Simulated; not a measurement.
**CH5SeSi: vertical energies of changing the electron count, by script**

What does it cost to change the electron count of CH5SeSi? Aim: vertical energies of changing the electron count, for CH5SeSi, run from a script. SMILES: C[SiH2][Se].

Computed with the Python package of the program. Level of theory: r2SCAN0/def2-TZVP.

## (1) The structure

Bond lengths: C1–Si2 1.801 Å, Si2–Se3 2.256 Å, C1–H4 1.111 Å, C1–H5 1.115 Å, C1–H6 1.135 Å, Si2–H7 1.488 Å, Si2–H8 1.431 Å. Angles: C1–Si2–Se3 108.6°, C1–Si2–H7 109.6°, C1–Si2–H8 110.9°, Se3–Si2–H7 109.0°, Se3–Si2–H8 109.3°, H7–Si2–H8 109.3°, Si2–C1–H4 110.7°, Si2–C1–H5 113.2°, Si2–C1–H6 113.1°, H4–C1–H5 103.6°, H4–C1–H6 108.7°, H5–C1–H6 107.0°.

No structure file is read: the coordinates are typed or built in the script.

## (2) Script

ch5sesi.py reads:

```python
# -*- coding: utf-8 -*-
import dft as az


def energy_of(molecule, charge=0, unpaired=0):
    calc = (
        molecule.calculation()
        .basis(gaussian="def2-TZVP")
        .functional("r2scan0")
    )
    if charge:
        calc = calc.charge(charge)
    if unpaired:
        calc = calc.spin("collinear", total=unpaired)
    report = calc.run().report
    if report["published_state_doubts"]:
        print("  doubts:", report["published_state_doubts"])
    return report["free_energy_ev"]

GEOMETRY = """
C    -0.58790    0.72770   -0.16760
Si    0.47000   -0.72160   -0.01570
Se    1.49870   -0.65630    1.99070
H    -1.07690    0.75400   -1.16520
H    -0.02460    1.68950   -0.12600
H    -1.39070    0.77920    0.63280
H     1.50000   -0.70360   -1.08930
H    -0.29650   -1.92600   -0.11550
"""

mol = az.Crystal.molecule()
for line in GEOMETRY.strip().splitlines():
    symbol, *xyz = line.split()
    mol = mol.atom(symbol, [float(v) for v in xyz])

parent = energy_of(mol, 0, 1)
cation = energy_of(mol, 1, 0)
print(f"E(N)   = {parent:.5f} eV")
print(f"E(N-1) = {cation:.5f} eV  (0 unpaired)")
print(f"vertical ionisation energy {cation - parent:.3f} eV")
```

## (3) The input behind the calls

The package turns the script's settings into the engine's input (first run):

```yaml
crystal:
  periodic: [false, false, false]
  atoms:
    - { symbol: C, position_ang: [-0.5879, 0.7277, -0.1676] }
    - { symbol: Si, position_ang: [0.47, -0.7216, -0.0157] }
    - { symbol: Se, position_ang: [1.4987, -0.6563, 1.9907] }
    - { symbol: H, position_ang: [-1.0769, 0.754, -1.1652] }
    - { symbol: H, position_ang: [-0.0246, 1.6895, -0.126] }
    - { symbol: H, position_ang: [-1.3907, 0.7792, 0.6328] }
    - { symbol: H, position_ang: [1.5, -0.7036, -1.0893] }
    - { symbol: H, position_ang: [-0.2965, -1.926, -0.1155] }
basis:
  gaussian:
    orbitals: def2-TZVP
hamiltonian:
  xc: r2scan0
magnetization:
  spin_polarized: true
  initial_magnetization: 1.0
```

## (4) Launch

On the command line:

```sh
$ python ch5sesi.py
```

What it wrote:

```text
E(N)   = -74344.39397 eV
E(N-1) = -74333.78760 eV  (0 unpaired)
vertical ionisation energy 10.606 eV
```

Wall time 2.2 min (1 thread of Arm Neoverse V1, shared host); peak memory 0.64 GiB.

## (5) What changed from run to run

The engine's inputs for the other runs:

Run 2, against run 1:

```diff
@@ -17,3 +17 @@
-magnetization:
-  spin_polarized: true
-  initial_magnetization: 1.0
+total_charge: 1.0
```

## (6) The runs side by side

From the records of these 2 runs:

```
run              system  unpaired or total moment  energy (eV)  <S²>  SCF cycles  CPU time (s)
  1             CH5SeSi                         1  -74344.3940  0.76          61            97
  2  CH5SeSi, charge +1                   not set  -74333.7876  0.00          61            36
```

Totals carry meaning only in balanced differences at one level of theory.

## (7) Results

```
                  quantity      value
vertical ionisation energy  10.606 eV
             runs compared          2
```

In words: The ionisation energy is a difference of two total energies at the neutral geometry. At this unrelaxed geometry removing an electron costs 10.61 eV. Notes:
- The geometry is a force-field or estimated start, not a minimum of this method, and the basis set is short of its limit. All parts are taken at fixed geometry, without zero-point energy. At an unrelaxed start these energies can be a whole eV from those at the minimum, and a small affinity can change sign.
- The species is open-shell (spin multiplicity 2).
- Only the spin states typed were run; another state of an ion can lie lower, by up to an eV or two.
